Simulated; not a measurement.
# PtC2: what a guessed cell relaxes into, part 3 of 3

Aim: relax a trial structure of PtC2 and see where it ends.

DFT PBE, scalar-relativistic, plane waves, PAW. The steps go on from the part before.

## Step 4: Full relaxation

The end of the coarse run is made exact in the group found at a tolerance of 0.06 Å and reduced to its primitive cell.

Input file input.yaml:

```yaml
crystal:
  lattice:
    - [3.5872203058, 0.0, 0.0]
    - [-1.7936101529, 3.1066239138, 0.0]
    - [0.0, 0.0, 3.8602482474]
  atoms:
    - { symbol: Pt, position: [0.3333333333, 0.6666666667, 0.0] }
    - { symbol: C, position: [0.3333333333, 0.6666666667, 0.5] }
    - { symbol: C, position: [0.0, 0.0, 0.0] }
basis:
  ecutwfc: 420
kpoints:
  mp_grid: { grid: [12, 12, 12] }
hamiltonian:
  xc: pbe
scf:
  occupations: { method: gaussian, width: 0.1 }
output:
  forces: true
  stress: true
  eigenvalues: true
relax:
  adjacent_minimum: "off"
  f_tol: 0.01
  max_steps: 80
  cell: { stress_tol: 0.05 }
```

On the command line:

```console
dft run input.yaml --threads 1 --pin off --max-ram 2560MiB --backend cpu --events-out ev --progress --plain --runs-dir out
```

Output (excerpt; [...] marks lines left out):

```text
Warning: RAYON_NUM_THREADS=1 ignored (pool sized by the plan → 1); use --threads N
[...]
Pseudopotentials: kind: paw
Pseudopotential: Pt, paw, valence charge 18, recommended cutoff 420 eV (normal), Pt.paw
Pseudopotential: C, paw, valence charge 4, recommended cutoff 420 eV (normal), C.paw
Functional definition: PBE
[...]
Crystal: 3 atoms, lattice volume = 43.019 Å³
[...]
  F+E_penalty+E_count = -13018.14618824 eV   max|allowed force component| = 1.519e-16 eV/Å   (the final SCF, on the basis selected at the relaxed cell)
  cell:  # Å, volume = 43.1098 Å³
    - [3.5951022075243046, 0.0, 0.0]
    - [-1.7975511037621523, 3.1134498409175624, 0.0]
    - [0.0, 0.0, 3.851440858512651]
  atoms:
    - { symbol: Pt, position: [0.3333333333333333, 0.6666666666666666, 0.0] }
    - { symbol: C, position: [0.3333333333333333, 0.6666666666666666, 0.49999999999999994] }
    - { symbol: C, position: [-3.0814879110195774e-33, -3.700743415524894e-17, 0.0] }
```

Wall time 85 s (1 thread of Intel Xeon at 2.50GHz (Skylake/Cascade Lake), shared host); peak memory 0.43 GiB.

Step by step:

| step | E - E(step 1) (eV/cell) | largest force component (eV/Å) | pressure (GPa) | volume (Å³) |
| --- | --- | --- | --- | --- |
| 1 | 0.0000 | 0.0000 | -0.05 | 43.02 |
| 2 | -0.0005 | 0.0000 | 0.02 | 43.07 |
| 3 | -0.0006 | 0.0000 | -0.01 | 43.11 |
| 4 | -0.0007 | 0.0000 | -0.01 | 43.11 |

Step 1 is the start. Step 4 repeats the geometry before it on a plane-wave basis chosen anew for that cell, so its energy need not be comparable with the rows above.

|  | before | after | change |
| --- | --- | --- | --- |
| a (Å) | 3.587 | 3.595 | +0.2 % |
| b (Å) | 3.587 | 3.595 | +0.2 % |
| c (Å) | 3.860 | 3.851 | -0.2 % |
| volume (Å³/atom) | 14.34 | 14.37 | +0.2 % |
| shortest distance (Å) | 1.930 | 1.926 | -0.2 % |
| space group (0.01 Å) | P-6m2 | P-6m2 | same |

The run keeps the 12 symmetry operations of the start, so it could not have lowered the symmetry.

## Step 5: Changing settings: occupations.method tetrahedron, mixing.algorithm msr1, mixing.beta 0.5, width left out

Changes to input.yaml since step 4:

```diff
@@ -16,7 +16,8 @@
 scf:
-  occupations: { method: gaussian, width: 0.1 }
+  occupations: { method: tetrahedron }
+  mixing: { algorithm: msr1, beta: 0.5 }
 output:
   forces: true
+  eigenvalues: true
   stress: true
-  eigenvalues: true
 relax:
```

On the command line:

```console
dft run input.yaml --threads 1 --pin off --max-ram 2560MiB --backend cpu --events-out ev --progress --plain --runs-dir out
```

Output (excerpt; [...] marks lines left out):

```text
Warning: relax: with tetrahedron occupations the Hellmann–Feynman forces and the energy need not agree along the walk (scf.occupations.method in the input reference, under Limitations); prefer a smearing scheme for the relaxation and re-run the relaxed geometry with tetrahedron [...]
Warning: output.forces, output.stress, relax.cell or npt_langevin: where a Kohn–Sham band that disperses or a degenerate level is filled in part under the method tetrahedron, the forces or the stress that this run publishes need not agree with its energy (scf.occupations.method in the [...]
Warning: RAYON_NUM_THREADS=1 ignored (pool sized by the plan → 1); use --threads N
[...]
Pseudopotentials: kind: paw
[...]
  k-point 0: bands = ["-90.2034", "-44.7351", "-44.1902", "-44.1902", "-3.2304", "-1.0460", "3.4623", "3.4623", "6.0010", "6.0010", "7.0175", "10.0102", "10.0102", "10.9553", "11.4401", "14.5185", "14.5185"]
[...]
--- Relaxed structure (3 steps of the walk, 3 accepted, 1 SCFs on fresh bases) ---
  F+E_penalty+E_count = -13018.14367162 eV   max|allowed force component| = 1.137e-17 eV/Å   (the final SCF, on the basis selected at the relaxed cell)
  cell:  # Å, volume = 43.1014 Å³
    - [3.5957457558501504, -2.103164634210909e-33, 0.0]
    - [-1.7978728779250752, 3.1140071701163077, 0.0]
    - [0.0, 0.0, 3.849306056123023]
  atoms:
    - { symbol: Pt, position: [0.3333333333333333, 0.6666666666666666, 0.0] }
    - { symbol: C, position: [0.3333333333333333, 0.6666666666666666, 0.5] }
    - { symbol: C, position: [0.0, -3.700743415524894e-17, 0.0] }
```

Wall time 77 s (1 thread of Intel Xeon at 2.50GHz (Skylake/Cascade Lake), shared host); peak memory 0.43 GiB.

```tsv
run	ending	energy change	pressure (GPa)	gap (eV)	force (eV/Å)	cycles	time
step 4	converged	0	0.0	0.00	0.00	-	85 s
variant	converged	-1.2 meV/atom (σ→0)	0.0	0.00	0.00	33	77 s
```

Changing the smearing and mixing moves the energy by -1.2 meV/atom (σ→0 values). Mixing only sets the path, so the shift comes from the other change.

## Step 6: Outcome

What follows sums up all 3 parts. Changes of volume or cell count from the first structure of part 1.

| quantity | value |
| --- | --- |
| symmetry at the end (tolerance 0.05 Å) | space group P-6m2 (No. 187) |
| conventional cell | a = 3.595 Å, b = 3.595 Å, c = 3.851 Å, α = 90.00°, β = 90.00°, γ = 120.00° |
| volume | 14.37 Å³/atom |
| energy over the elements | +2.26 eV/atom |
| gap on the mesh | none (metal) |

In words: The space group P-6m2 (No. 187) is kept, and the volume per atom grows by 2.5 % from the first guess. With a positive formation energy it can't be a ground state. No finished test with a distortion of lower symmetry is shown, so the end may be a saddle point. Spin-orbit coupling is left out for Pt.
